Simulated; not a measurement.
# C3H5FSi: the cost of one run

Method: the settings change from run to run; program: unnamed code, Gaussian basis.

### 1 The molecule

The geometry comes from an earlier relaxation with PBE0-D4 in a triple-zeta def2 set; it is a stationary point, not always the lowest conformer.

SMILES `C#CC(F)[SiH3]`, 10 atoms, charge 0, spin multiplicity 1.

Atoms are counted from 1 here; the program's logs count them from 0.

Bond lengths: C1–C2 1.201 Å, C1–H6 1.065 Å, C2–C3 1.445 Å, C3–F4 1.396 Å, C3–Si5 1.914 Å, C3–H7 1.097 Å, Si5–H8 1.481 Å, Si5–H9 1.484 Å, Si5–H10 1.484 Å. Angles: C2–C1–H6 179.2°, C1–C2–C3 176.9°, C2–C3–F4 111.1°, C2–C3–Si5 110.7°, C2–C3–H7 109.6°, F4–C3–Si5 108.7°, F4–C3–H7 107.2°, Si5–C3–H7 109.5°, C3–Si5–H8 108.8°, C3–Si5–H9 108.5°, C3–Si5–H10 107.9°, H8–Si5–H9 110.7°, H8–Si5–H10 110.7°, H9–Si5–H10 110.1°.

As a file:

```csv
atom,x (Å),y (Å),z (Å)
C1,-1.75296,1.17058,-1.06826
C2,-0.89304,0.35527,-0.87357
C3,0.16321,-0.58502,-0.57686
F4,-0.32373,-1.89266,-0.54295
Si5,0.96820,-0.18604,1.11312
H6,-2.51869,1.88654,-1.25332
H7,0.92534,-0.54384,-1.36428
H8,-0.07586,-0.23408,2.16307
H9,2.02623,-1.19240,1.37952
H10,1.56430,1.17036,1.02641
```

### 2 wB97X/aug-cc-pVDZ

Options: charge +1, multiplicity 2, density fitting with cc-pVTZ-jkfit.

File in.yaml:

```yaml
crystal:
  periodic: [false, false, false]
  atoms:
    - {symbol: C, position_ang: [-1.752955, 1.170577, -1.068256]}
    - {symbol: C, position_ang: [-0.893040, 0.355271, -0.873569]}
    - {symbol: C, position_ang: [0.163210, -0.585022, -0.576858]}
    - {symbol: F, position_ang: [-0.323729, -1.892664, -0.542945]}
    - {symbol: Si, position_ang: [0.968199, -0.186040, 1.113120]}
    - {symbol: H, position_ang: [-2.518694, 1.886545, -1.253318]}
    - {symbol: H, position_ang: [0.925338, -0.543840, -1.364276]}
    - {symbol: H, position_ang: [-0.075859, -0.234078, 2.163068]}
    - {symbol: H, position_ang: [2.026230, -1.192405, 1.379522]}
    - {symbol: H, position_ang: [1.564299, 1.170356, 1.026411]}
basis:
  gaussian: {orbitals: aug-cc-pVDZ, fitting: {mean_field: cc-pVTZ-jkfit}}
total_charge: 1
magnetization: {spin_polarized: true, initial_magnetization: 1}
hamiltonian: {xc: {name: wB97X}}
output: {forces: true}
```

Run with:

```console
$ dft run in.yaml --threads 4 --pin off --events-out ev --progress --plain --max-ram 10444MiB
```

**Question.** How long does this run take on 4 threads of Arm Neoverse V1, shared host, and how much memory does it need?

About 13 s, with a peak of 0.63 GiB.
